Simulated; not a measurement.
# KHf3: candidate structures, part 2 of 4

Aim: relax 2 candidate structures of KHf3 by the same steps and rank them by energy.

DFT PBE, scalar-relativistic, plane waves, PAW. Earlier steps stand in the parts before.

## 3. Full relaxation (candidate A)

The input, input.yaml:

```yaml
crystal:
  lattice:
    - [0.0, 3.790415461, 3.790415461]
    - [3.790415461, 0.0, 3.790415461]
    - [3.790415461, 3.790415461, 0.0]
  atoms:
    - { symbol: K, position: [0.0, 0.0, 0.0] }
    - { symbol: Hf, position: [0.5, 0.5, 0.5] }
    - { symbol: Hf, position: [0.25, 0.25, 0.25] }
    - { symbol: Hf, position: [0.75, 0.75, 0.75] }
basis:
  ecutwfc: 420
kpoints:
  mp_grid: { grid: [10, 10, 10] }
hamiltonian:
  xc: pbe
scf:
  occupations: { method: gaussian, width: 0.1 }
output:
  forces: true
  stress: true
  eigenvalues: true
  write_density: true
  write_potential: true
  elf: true
  volumetric_format: npy
relax:
  adjacent_minimum: "off"
  f_tol: 0.01
  max_steps: 80
  cell: { stress_tol: 0.05 }
```

Launch:

```sh
> dft run input.yaml --threads 1 --pin off --max-ram 2560MiB --backend cpu --events-out ev --progress --plain --runs-dir out
```

Output:

```text
Warning: RAYON_NUM_THREADS=1 ignored (pool sized by the plan → 1); use --threads N
Engine: dft, aarch64-unknown-linux-gnu
Pseudopotentials: kind: paw
Pseudopotential: K, paw, valence charge 9, recommended cutoff 420 eV (normal), K.paw
Pseudopotential: Hf, paw, valence charge 26, recommended cutoff 420 eV (normal), Hf.paw
Functional definition: PBE
  parameter kappa = 0.804
  parameter beta = 0.06672455060314922
  exchange = pbe_x(kappa = kappa, mu = beta*pi^2/3)
  correlation = pbe_c(beta = beta)
Crystal: 4 atoms, lattice volume = 108.916 Å³
Basis set: ecut = 420 eV, 2109 PW (Γ), exchange–correlation on 72×72×72 points (8 copies of the dense FFT grid, shifted against one another)
Bands: 53, of which v1, the nominal top of the filled ones, is band 44 counted from 1 (43 counted from 0)
Symmetry: 48 space group operations
Space group: Fm-3m (ITA 225), of the structure as read, at distance tolerance 4.8e-5 Å
k-points: 47 of 1000
Non-local potential: K, projectors of the file, l = 0: 3, l = 1: 2, l = 2: 2
Non-local potential: Hf, projectors of the file, l = 0: 3, l = 1: 2, l = 2: 2, l = 3: 3
PAW form: soft (Blöchl's): semilocal exchange-correlation on the pseudo side does not see the compensation charge
PAW one-centre angular grid: K, 110 points (default); XC on 64 Gauss nodes
PAW one-centre angular grid: Hf, 590 points (default); XC on 64 Gauss nodes
Initial density: superposition of atomic densities (neutral atoms: chi_scale 0, normalization atom), corrected by the library's trained network
Initial wavefunctions: pseudopotential atomic-orbital guess
Functional: x = pbe(κ = 0.804, μ = 0.2195149727645171), c = pbe(β = 0.06672455060314922)
SCF iter   1: F=—  HF=-48697.248285 eV  |F-HF|=—  |Δ(HF+E_count)|=         —  Δρ=6.01e-3  dr2=1.06e-1  ethr=1.77e-3  ⟨swp⟩=5.8  Hψ=7869  notcnv=0
preconditioner: auto → Kerker (q_TF=auto, 2.628 Å⁻¹)  [metal: Δε(μ)=0.010 eV  Ē_g=17.213 eV  σ=0.100 eV  W_gap=0.06  n_scr=26 (ndim 8)  ℏωp=32.0 eV  f_vac=0.000  D(μ)=11.14/eV (n_scr^D=136)]
SCF iter   2: F=—  HF=-48697.238605 eV  |F-HF|=—  |Δ(HF+E_count)|=   9.68e-3  Δρ=3.67e-3  dr2=3.94e-2  ethr=1.22e-4  ⟨swp⟩=1.0  Hψ=2867  notcnv=0
SCF iter   3: F=—  HF=-48697.233552 eV  |F-HF|=—  |Δ(HF+E_count)|=   5.05e-3  Δρ=7.91e-4  dr2=7.56e-4  ethr=4.53e-5  ⟨swp⟩=2.6  Hψ=3463  notcnv=0
SCF iter   4: F=—  HF=-48697.232702 eV  |F-HF|=—  |Δ(HF+E_count)|=   8.49e-4  Δρ=5.35e-4  dr2=2.84e-4  ethr=8.69e-7  ⟨swp⟩=2.3  Hψ=4618  notcnv=0
SCF iter   5: F=—  HF=-48697.232769 eV  |F-HF|=—  |Δ(HF+E_count)|=   6.72e-5  Δρ=1.26e-4  dr2=2.26e-5  ethr=3.27e-7  ⟨swp⟩=2.0  Hψ=4432  notcnv=0
SCF iter   6: F=—  HF=-48697.232769 eV  |F-HF|=—  |Δ(HF+E_count)|=   1.14e-7  Δρ=6.48e-5  dr2=3.18e-6  ethr=2.60e-8  ⟨swp⟩=2.2  Hψ=4475  notcnv=0
SCF iter   7: F=—  HF=-48697.232760 eV  |F-HF|=—  |Δ(HF+E_count)|=   8.87e-6  Δρ=3.14e-5  dr2=1.17e-6  ethr=3.66e-9  ⟨swp⟩=3.2  Hψ=5290  notcnv=0
SCF iter   8: F=—  HF=-48697.232761 eV  |F-HF|=—  |Δ(HF+E_count)|=   5.24e-7  Δρ=8.02e-6  dr2=1.09e-7  ethr=1.34e-9  ⟨swp⟩=2.0  Hψ=4450  notcnv=0
SCF iter   9: F=-48697.232761 eV  HF=-48697.232761 eV  |F-HF|=2.02e-8  |Δ(HF+E_count)|=   1.99e-8  Δρ=2.91e-6  dr2=2.50e-8  ethr=1.15e-10  ⟨swp⟩=14.0  Hψ=19527  notcnv=0
SCF 1 converged in 9 iterations: F = -48697.232761 eV  dr2 = 2.50e-8
relax step   1: F+E_penalty+E_count = -48697.23276090 eV  Δ(F+E_penalty+E_count) = +0.000e0 eV  max|allowed force component| = 2.313e-18 eV/Å  Δτ_max = 0.0000 Å  P = -4.024 GPa  Ω = 108.916 Å³  (9 SCF iters, dr2 threshold 1.00e-7 eV, accepted)
Crystal: 4 atoms, lattice volume = 98.225 Å³
Basis set: ecut = 420 eV, 1917 PW (Γ), exchange–correlation on 72×72×72 points (8 copies of the dense FFT grid, shifted against one another)
Initial density: handed on by an earlier stage of this run
Initial wavefunctions: those handed on with the density
iter 1 solved again at ethr=5.98e-5 eV; its pass at ethr=3.10e-3 eV (dr2=5.21e-2 eV) is discarded
SCF iter   1: F=—  HF=-48697.344894 eV  |F-HF|=—  |Δ(HF+E_count)|=         —  Δρ=4.34e-3  dr2=5.19e-2  ethr=5.98e-5  ⟨swp⟩=1.2  Hψ=10679  notcnv=0
preconditioner: auto → Kerker (q_TF=auto, 2.674 Å⁻¹)  [metal: Δε(μ)=0.005 eV  Ē_g=17.162 eV  σ=0.100 eV  W_gap=0.03  n_scr=26 (ndim 8)  ℏωp=33.7 eV  f_vac=0.000  D(μ)=9.41/eV (n_scr^D=112)]
SCF iter   2: F=—  HF=-48697.338440 eV  |F-HF|=—  |Δ(HF+E_count)|=   6.45e-3  Δρ=2.69e-3  dr2=2.36e-2  ethr=5.96e-5  ⟨swp⟩=1.0  Hψ=2493  notcnv=0
SCF iter   3: F=—  HF=-48697.333486 eV  |F-HF|=—  |Δ(HF+E_count)|=   4.95e-3  Δρ=8.24e-4  dr2=1.47e-3  ethr=2.72e-5  ⟨swp⟩=2.1  Hψ=3090  notcnv=0
SCF iter   4: F=—  HF=-48697.332536 eV  |F-HF|=—  |Δ(HF+E_count)|=   9.50e-4  Δρ=6.48e-4  dr2=6.86e-4  ethr=1.69e-6  ⟨swp⟩=2.0  Hψ=4544  notcnv=0
SCF iter   5: F=—  HF=-48697.332332 eV  |F-HF|=—  |Δ(HF+E_count)|=   2.04e-4  Δρ=2.17e-4  dr2=8.90e-5  ethr=7.88e-7  ⟨swp⟩=2.0  Hψ=4467  notcnv=0
SCF iter   6: F=—  HF=-48697.332342 eV  |F-HF|=—  |Δ(HF+E_count)|=   1.03e-5  Δρ=6.48e-5  dr2=4.63e-6  ethr=1.02e-7  ⟨swp⟩=2.3  Hψ=4187  notcnv=0
SCF iter   7: F=—  HF=-48697.332341 eV  |F-HF|=—  |Δ(HF+E_count)|=   7.10e-7  Δρ=2.25e-5  dr2=7.19e-7  ethr=5.32e-9  ⟨swp⟩=3.0  Hψ=4951  notcnv=0
SCF iter   8: F=—  HF=-48697.332340 eV  |F-HF|=—  |Δ(HF+E_count)|=   1.37e-6  Δρ=1.44e-5  dr2=1.61e-7  ethr=4.60e-10  ⟨swp⟩=11.2  Hψ=23137  notcnv=0
SCF iter   9: F=-48697.332340 eV  HF=-48697.332340 eV  |F-HF|=5.68e-10  |Δ(HF+E_count)|=   3.15e-8  Δρ=3.38e-6  dr2=1.00e-8  ethr=1.85e-10  ⟨swp⟩=9.3  Hψ=18276  notcnv=0
SCF 2 converged in 9 iterations: F = -48697.332340 eV  dr2 = 1.00e-8
relax step   2: F+E_penalty+E_count = -48697.33233993 eV  Δ(F+E_penalty+E_count) = -9.958e-2 eV  max|allowed force component| = 4.626e-17 eV/Å  Δτ_max = 0.0000 Å  P = +1.525 GPa  Ω = 98.225 Å³  energy of the carried Pulay correction = +1.509e-3 eV  (9 SCF iters, dr2 threshold 4.00e-7 eV, accepted)
Crystal: 4 atoms, lattice volume = 100.948 Å³
Basis set: ecut = 420 eV, 1989 PW (Γ), exchange–correlation on 72×72×72 points (8 copies of the dense FFT grid, shifted against one another)
iter 1 solved again at ethr=5.40e-6 eV; its pass at ethr=3.10e-3 eV (dr2=4.69e-3 eV) is discarded
SCF iter   1: F=—  HF=-48697.344445 eV  |F-HF|=—  |Δ(HF+E_count)|=         —  Δρ=1.25e-3  dr2=4.52e-3  ethr=5.40e-6  ⟨swp⟩=2.0  Hψ=10347  notcnv=0
preconditioner: auto → Kerker (q_TF=auto, 2.662 Å⁻¹)  [metal: Δε(μ)=0.001 eV  Ē_g=17.205 eV  σ=0.100 eV  W_gap=0.01  n_scr=26 (ndim 8)  ℏωp=33.3 eV  f_vac=0.000  D(μ)=9.76/eV (n_scr^D=136)]
SCF iter   2: F=—  HF=-48697.343871 eV  |F-HF|=—  |Δ(HF+E_count)|=   5.74e-4  Δρ=7.73e-4  dr2=2.07e-3  ethr=5.20e-6  ⟨swp⟩=1.0  Hψ=2492  notcnv=0
SCF iter   3: F=—  HF=-48697.343436 eV  |F-HF|=—  |Δ(HF+E_count)|=   4.35e-4  Δρ=2.44e-4  dr2=1.35e-4  ethr=2.37e-6  ⟨swp⟩=2.4  Hψ=3462  notcnv=0
SCF iter   4: F=—  HF=-48697.343364 eV  |F-HF|=—  |Δ(HF+E_count)|=   7.22e-5  Δρ=1.93e-4  dr2=6.74e-5  ethr=1.55e-7  ⟨swp⟩=2.0  Hψ=4544  notcnv=0
SCF iter   5: F=—  HF=-48697.343344 eV  |F-HF|=—  |Δ(HF+E_count)|=   1.93e-5  Δρ=6.69e-5  dr2=9.03e-6  ethr=7.75e-8  ⟨swp⟩=2.0  Hψ=4465  notcnv=0
SCF iter   6: F=-48697.343342 eV  HF=-48697.343342 eV  |F-HF|=3.20e-7  |Δ(HF+E_count)|=   2.37e-6  Δρ=1.86e-5  dr2=3.93e-7  ethr=4.60e-10  ⟨swp⟩=9.1  Hψ=20616  notcnv=0
SCF 3 converged in 6 iterations: F = -48697.343342 eV  dr2 = 3.93e-7
relax step   3: F+E_penalty+E_count = -48697.34334158 eV  Δ(F+E_penalty+E_count) = -1.100e-2 eV  max|allowed force component| = 5.320e-17 eV/Å  Δτ_max = 0.0000 Å  P = -0.149 GPa  Ω = 100.948 Å³  energy of the carried Pulay correction = +1.110e-3 eV  (6 SCF iters, dr2 threshold 4.00e-7 eV, accepted)
Crystal: 4 atoms, lattice volume = 100.700 Å³
iter 1 solved again at ethr=5.19e-8 eV; its pass at ethr=3.10e-3 eV (dr2=4.52e-5 eV) is discarded
SCF iter   1: F=—  HF=-48697.343491 eV  |F-HF|=—  |Δ(HF+E_count)|=         —  Δρ=1.11e-4  dr2=3.14e-5  ethr=5.19e-8  ⟨swp⟩=2.1  Hψ=10006  notcnv=0
preconditioner: auto → Kerker (q_TF=auto, 2.663 Å⁻¹)  [metal: Δε(μ)=0.004 eV  Ē_g=17.197 eV  σ=0.100 eV  W_gap=0.02  n_scr=26 (ndim 8)  ℏωp=33.3 eV  f_vac=0.000  D(μ)=9.72/eV (n_scr^D=136)]
SCF iter   2: F=—  HF=-48697.343501 eV  |F-HF|=—  |Δ(HF+E_count)|=   1.02e-5  Δρ=6.69e-5  dr2=1.41e-5  ethr=3.61e-8  ⟨swp⟩=1.1  Hψ=2497  notcnv=0
SCF iter   3: F=—  HF=-48697.343499 eV  |F-HF|=—  |Δ(HF+E_count)|=   2.02e-6  Δρ=2.73e-5  dr2=1.34e-6  ethr=1.62e-8  ⟨swp⟩=2.0  Hψ=3797  notcnv=0
SCF iter   4: F=—  HF=-48697.343498 eV  |F-HF|=—  |Δ(HF+E_count)|=   1.33e-6  Δρ=1.49e-5  dr2=4.38e-7  ethr=1.54e-9  ⟨swp⟩=2.4  Hψ=4632  notcnv=0
iter 5 did not close the SCF: its close was put off for the readings that it lacked (scf_convergence_deferred on its scf_iter line)
SCF iter   5: F=-48697.343498 eV  HF=-48697.343498 eV  |F-HF|=4.40e-8  |Δ(HF+E_count)|=   1.22e-7  Δρ=5.01e-6  dr2=4.32e-8  ethr=5.03e-10  ⟨swp⟩=2.0  Hψ=4471  notcnv=0
SCF iter   6: F=-48697.343498 eV  HF=-48697.343498 eV  |F-HF|=3.46e-9  |Δ(HF+E_count)|=   1.56e-8  Δρ=1.10e-6  dr2=1.50e-9  ethr=4.97e-11  ⟨swp⟩=6.8  Hψ=17559  notcnv=0
SCF 4 converged in 6 iterations: F = -48697.343498 eV  dr2 = 1.50e-9
relax step   4: F+E_penalty+E_count = -48697.34349781 eV  Δ(F+E_penalty+E_count) = -1.562e-4 eV  max|allowed force component| = 3.527e-17 eV/Å  Δτ_max = 0.0000 Å  P = -0.005 GPa  Ω = 100.700 Å³  energy of the carried Pulay correction = +1.146e-3 eV  (6 SCF iters, dr2 threshold 5.54e-8 eV, accepted)
Initial wavefunctions: pseudopotential atomic-orbital guess (no wavefunctions were taken with the density)
iter 1 solved again at ethr=1.38e-8 eV; its pass at ethr=3.10e-3 eV (dr2=1.20e-5 eV) is discarded
SCF iter   1: F=—  HF=-48697.342378 eV  |F-HF|=—  |Δ(HF+E_count)|=         —  Δρ=7.54e-5  dr2=7.62e-7  ethr=1.38e-8  ⟨swp⟩=4.1  Hψ=15423  notcnv=0
SCF iter   2: F=—  HF=-48697.342390 eV  |F-HF|=—  |Δ(HF+E_count)|=   1.22e-5  Δρ=5.36e-5  dr2=1.31e-6  ethr=8.76e-10  ⟨swp⟩=3.1  Hψ=5700  notcnv=0
SCF iter   3: F=—  HF=-48697.342390 eV  |F-HF|=—  |Δ(HF+E_count)|=   2.13e-7  Δρ=3.01e-5  dr2=3.18e-7  ethr=8.76e-10  ⟨swp⟩=2.0  Hψ=4422  notcnv=0
SCF iter   4: F=—  HF=-48697.342390 eV  |F-HF|=—  |Δ(HF+E_count)|=   6.87e-8  Δρ=3.45e-6  dr2=5.39e-9  ethr=3.66e-10  ⟨swp⟩=2.0  Hψ=4326  notcnv=0
SCF iter   5: F=—  HF=-48697.342390 eV  |F-HF|=—  |Δ(HF+E_count)|=   3.24e-9  Δρ=7.94e-7  dr2=2.21e-10  ethr=6.19e-12  ⟨swp⟩=2.1  Hψ=4666  notcnv=0
SCF iter   6: F=—  HF=-48697.342390 eV  |F-HF|=—  |Δ(HF+E_count)|=    0.00e0  Δρ=4.54e-7  dr2=1.98e-10  ethr=1.00e-12  ⟨swp⟩=7.2  Hψ=14510  notcnv=0
SCF iter   7: F=-48697.342390 eV  HF=-48697.342390 eV  |F-HF|=1.46e-11  |Δ(HF+E_count)|=  3.20e-10  Δρ=1.29e-7  dr2=1.63e-11  ethr=1.00e-12  ⟨swp⟩=5.1  Hψ=14817  notcnv=0
SCF 5 converged in 7 iterations: F = -48697.342390 eV  dr2 = 1.63e-11
relax step   5: F+E_penalty+E_count = -48697.34239020 eV  Δ(F+E_penalty+E_count) = +1.108e-3 eV  max|allowed force component| = 1.850e-17 eV/Å  Δτ_max = 0.0000 Å  P = -0.008 GPa  Ω = 100.700 Å³  stress off target by 7.91e-3 GPa  SCF on the basis re-selected at this cell (its energy is not comparable with the rows above)  (7 SCF iters)
basis re-selected at this cell: Δ(F+E_penalty+E_count) = +1.108e-3 eV, ΔP = -0.003 GPa vs the last step (what re-selecting the basis moved, of the pressure what is left beyond the Pulay correction that the steps carried, after the strain that the cell walked since its last selection, with what the two solves' SCF thresholds leave and, on support functions, any second-order correction that the steps lacked; it is no measure of the basis error at this ecutwfc). This SCF's stress stands 7.91e-3 GPa from its target on what of the cell is left free (relax.cell.stress_tol is 5.00e-2 GPa) and its largest allowed force component is 1.85e-17 eV/Å (relax.f_tol is 1.00e-2 eV/Å): within both
SCF converged after 7 iterations
Free energy (F): -48697.342390 eV
Harris-Foulkes:  -48697.342390 eV  (|F-HF|=1.46e-11)
Internal energy: -48697.293800 eV  (E = F + TS)
E sigma→0 (E₀):  -48697.318095 eV
Entropy (-TS):   -0.048591 eV (-12.148 meV/atom)
Fermi energy:    14.962977 eV
--- Per-component energies (eV) ---
  E_band       = -293.760084
  E_kinetic    = 1525.008967
  E_local      = -18020.078224  (includes V_loc(G=0)·N_el)
  E_nonlocal   = -3720.328831
  E_hartree    = 8320.384055
  E_xc         = -1032.767151
  E_vxc        = -959.909836  (∫ρ·V_xc dr)
  E_paw        = -21563.473587  (= ΣΔE_a)
  E_vpaw       = 4240.779844  (= ΣTr[D̂ρ^β])
  E_aug_tail   = -0.000006  (compensation charges beyond the density's cutoff)
  E_ewald      = -14206.039023
  E_smearing   = -0.048591  (= −TS)
  E_closure    = 0.000000  (closes the sum)
  Σ components = -48697.342390   (vs F -48697.342390, Δ=0.00e0)
--- Forces (eV/Å), atoms counted from 1 ---
  atom   1  K      0.00000000    -0.00000000    -0.00000000
  atom   2  Hf    -0.00000000     0.00000000     0.00000000
  atom   3  Hf    -0.00000000    -0.00000000    -0.00000000
  atom   4  Hf     0.00000000     0.00000000     0.00000000
  max |Σ_I F_I| component: 1.85e-17 eV/Å
--- Stress (GPa, compression-positive) ---
       -0.007907       0.000000       0.000000
        0.000000      -0.007907       0.000000
        0.000000       0.000000      -0.007907
  P = ⅓ Tr σ = -0.0079 GPa (-0.079 kbar)
--- Band table (eV; the first three rows and the last of 47) ---
  k-point 0: bands = ["-47.3548", "-47.3473", "-46.6479", "-16.0143", "-16.0143", "-16.0143", "-15.9716", "-15.9716", "-15.9716", "-15.2856", "-15.2856", "-15.2856", "-15.1764", "1.1278", "1.1278", "1.1278", "2.6472", "2.6516", "2.6629", "2.6629", "2.6629", "2.6710", "2.6710", "2.6710", "2.6752", "2.6752", "2.6752", "2.6851", "2.6851", "2.6851", "3.3513", "3.3513", "3.3513", "3.3577", "3.3577", "3.3577", "3.3611", "9.0401", "13.1874", "13.1874", "14.7318", "14.7318", "14.7318", "14.8556", "14.8556", "14.8556", "17.3383", "17.3383", "17.3383", "18.9400", "18.9400", "19.1566", "19.1566"]
  k-point 1: bands = ["-47.3546", "-47.3474", "-46.6479", "-16.0193", "-16.0146", "-16.0146", "-15.9724", "-15.9724", "-15.9684", "-15.2915", "-15.2846", "-15.2846", "-15.1687", "1.1225", "1.1280", "1.1280", "2.6478", "2.6516", "2.6630", "2.6630", "2.6631", "2.6708", "2.6708", "2.6708", "2.6754", "2.6754", "2.6754", "2.6845", "2.6848", "2.6848", "3.3512", "3.3512", "3.3512", "3.3575", "3.3575", "3.3577", "3.3611", "9.1670", "13.2599", "13.2599", "14.5146", "14.7101", "14.7101", "14.7583", "14.8814", "14.8814", "17.2486", "17.2486", "17.3169", "18.8851", "18.8851", "19.1728", "19.1728"]
  k-point 2: bands = ["-47.3540", "-47.3479", "-46.6481", "-16.0256", "-16.0154", "-16.0154", "-15.9744", "-15.9744", "-15.9680", "-15.2987", "-15.2818", "-15.2818", "-15.1555", "1.1093", "1.1282", "1.1282", "2.6492", "2.6515", "2.6634", "2.6634", "2.6637", "2.6703", "2.6703", "2.6703", "2.6758", "2.6758", "2.6758", "2.6828", "2.6840", "2.6840", "3.3508", "3.3510", "3.3510", "3.3571", "3.3571", "3.3577", "3.3610", "9.5309", "13.4667", "13.4667", "14.1812", "14.3017", "14.6956", "14.6956", "14.9089", "14.9089", "16.9731", "16.9731", "17.3321", "18.7909", "18.7909", "19.1960", "19.1960"]
  k-point 46: bands = ["-47.3510", "-47.3503", "-46.6488", "-16.1060", "-16.0305", "-16.0273", "-15.9854", "-15.9330", "-15.9305", "-15.2966", "-15.2800", "-15.2668", "-15.1339", "1.0942", "1.1151", "1.1337", "2.6524", "2.6544", "2.6618", "2.6645", "2.6667", "2.6668", "2.6689", "2.6706", "2.6711", "2.6725", "2.6774", "2.6805", "2.6848", "2.6855", "3.3501", "3.3504", "3.3505", "3.3558", "3.3563", "3.3570", "3.3610", "12.0797", "12.3044", "12.3168", "13.6673", "14.6881", "15.0872", "15.0979", "15.5457", "15.5597", "15.7187", "16.0663", "16.7641", "18.0557", "18.3289", "18.3464", "18.7528"]
--- Relaxed structure (4 steps of the walk, 4 accepted, 1 SCFs on fresh bases) ---
  F+E_penalty+E_count = -48697.34239020 eV   max|allowed force component| = 1.850e-17 eV/Å   (the final SCF, on the basis selected at the relaxed cell)
  cell:  # Å, volume = 100.6999 Å³
    - [-1.1209818472370297e-33, 3.6926066465367664, 3.6926066465367664]
    - [3.6926066465367664, -3.893182693884286e-34, 3.6926066465367664]
    - [3.6926066465367664, 3.6926066465367664, -4.784872799641015e-34]
  atoms:
    - { symbol: K, position: [5.234997335723599e-34, -6.026265386373323e-34, -4.395184725528373e-34] }
    - { symbol: Hf, position: [0.5000000000000001, 0.5000000000000001, 0.5000000000000001] }
    - { symbol: Hf, position: [0.25000000000000006, 0.25000000000000006, 0.25000000000000006] }
    - { symbol: Hf, position: [0.7500000000000001, 0.7500000000000001, 0.7500000000000001] }
```

It took 1.7 min on 1 thread of Arm Neoverse V1, shared host; peak memory 0.5 GiB.

Step by step:

| step | energy from step 1 (eV/cell) | largest force component (eV/Å) | pressure (GPa) | volume (Å³) |
| --- | --- | --- | --- | --- |
| 1 | 0.0000 | 0.0000 | -4.02 | 108.92 |
| 2 | -0.0996 | 0.0000 | 1.53 | 98.23 |
| 3 | -0.1106 | 0.0000 | -0.15 | 100.95 |
| 4 | -0.1107 | 0.0000 | -0.01 | 100.70 |
| 5 | -0.1096 | 0.0000 | -0.01 | 100.70 |

Step 1 is the start. Step 5 repeats the geometry before it on a plane-wave basis chosen anew for that cell, so its energy need not be comparable with the rows above.

Lengths and angles in the start's conventional setting:

|  | before | after | change |
| --- | --- | --- | --- |
| a (Å) | 7.581 | 7.385 | -2.6 % |
| b (Å) | 7.581 | 7.385 | -2.6 % |
| c (Å) | 7.581 | 7.385 | -2.6 % |
| volume (Å³/atom) | 27.23 | 25.17 | -7.5 % |
| shortest distance (Å) | 3.283 | 3.198 | -2.6 % |
| space group (0.01 Å) | Fm-3m | Fm-3m | same |

The run keeps the 48 symmetry operations of the start, so it could not have lowered the symmetry.

Axes a, b and c in the maps are those of this run's conventional cell (a, b, c = 7.385, 7.385, 7.385 Å).

Density in a lattice plane of the grid's cell (edges 7.39 and 7.39 Å, at 0.000 of the third edge), which holds K and Hf.

Values in e/Å³, 12 rows by 12 columns:
```
 2.39  0.87  0.11  0.11  0.19  1.67  7.27  1.67  0.19  0.11  0.11  0.87
 0.17  0.11  0.10  0.13  0.16  0.19  0.23  0.19  0.16  0.13  0.10  0.11
 0.10  0.11  0.13  0.15  0.13  0.11  0.10  0.11  0.13  0.15  0.13  0.11
 0.23  0.19  0.16  0.13  0.10  0.11  0.17  0.11  0.10  0.13  0.16  0.19
 7.27  1.67  0.19  0.11  0.11  0.87  2.39  0.87  0.11  0.11  0.19  1.67
33.47  7.27  0.23  0.10  0.17  2.39  4.15  2.39  0.17  0.10  0.23  7.27
 7.27  1.67  0.19  0.11  0.11  0.87  2.39  0.87  0.11  0.11  0.19  1.67
 0.23  0.19  0.16  0.13  0.10  0.11  0.17  0.11  0.10  0.13  0.16  0.19
 0.10  0.11  0.13  0.15  0.13  0.11  0.10  0.11  0.13  0.15  0.13  0.11
 0.17  0.11  0.10  0.13  0.16  0.19  0.23  0.19  0.16  0.13  0.10  0.11
 2.39  0.87  0.11  0.11  0.19  1.67  7.27  1.67  0.19  0.11  0.11  0.87
 4.15  2.39  0.17  0.10  0.23  7.27 33.47  7.27  0.23  0.10  0.17  2.39
```
Columns run along the first of these edges and rows up along the second, over one cell in 12 and 12 even steps from the bottom left corner. Atoms in the plane (fractional): K at (0.00, 0.00), K at (0.50, 0.50), Hf at (0.00, 0.50), Hf at (0.50, 1.00).

ELF in the same plane.

Ten even steps from ' ' (0.09) to '@' (0.87):
```
%%@@@@++    ::::  ::##@@@@@@##::  ::::    ++@@@@
@@@@**..  ..====::..--++**++--..::====..  ..**@@
--::    ..==****++::..      ..::++****==..    ::
      ::==++**##**++--..  ..--++**##**++==::    
..::--++**********++--::..::--++**********++--::
  ..--++**##**++==::          ::==++**##**++--..
    ..::++****==..    ::--::    ..==****++::..  
**++--..::====..  ..**@@@@@@**..  ..====::..--++
@@@@##::  ::::    ++@@@@%%@@@@++    ::::  ::##@@
%%@@%%--  ....  ..##@@%%++%%@@##..  ....  --%%@@
@@@@##::  ::::    ++@@@@%%@@@@++    ::::  ::##@@
**++--..::====..  ..**@@@@@@**..  ..====::..--++
    ..::++****==..    ::--::    ..==****++::..  
  ..--++**##**++==::          ::==++**##**++--..
..::--++**********++--::..::--++**********++--::
      ::==++**##**++--..  ..--++**##**++==::    
--::    ..==****++::..      ..::++****==..    ::
@@@@**..  ..====::..--++**++--..::====..  ..**@@
%%@@@@++    ::::  ::##@@@@@@##::  ::::    ++@@@@
++%%@@##..  ....  --%%@@%%@@%%--  ....  ..##@@%%
```
Columns run along the first of these edges and rows up along the second, over one cell in 24 and 20 even steps from the bottom left corner. Atoms in the plane (fractional): K at (0.00, 0.00), K at (0.50, 0.50), Hf at (0.00, 0.50), Hf at (0.50, 1.00).

Both are smooth fields of the valence electrons: close to the nuclei they are not physical.

The highest ELF values outside the cores: 0.65 between the atoms, 1.9 Å from Hf.

(Continued in part 3 of 4.)
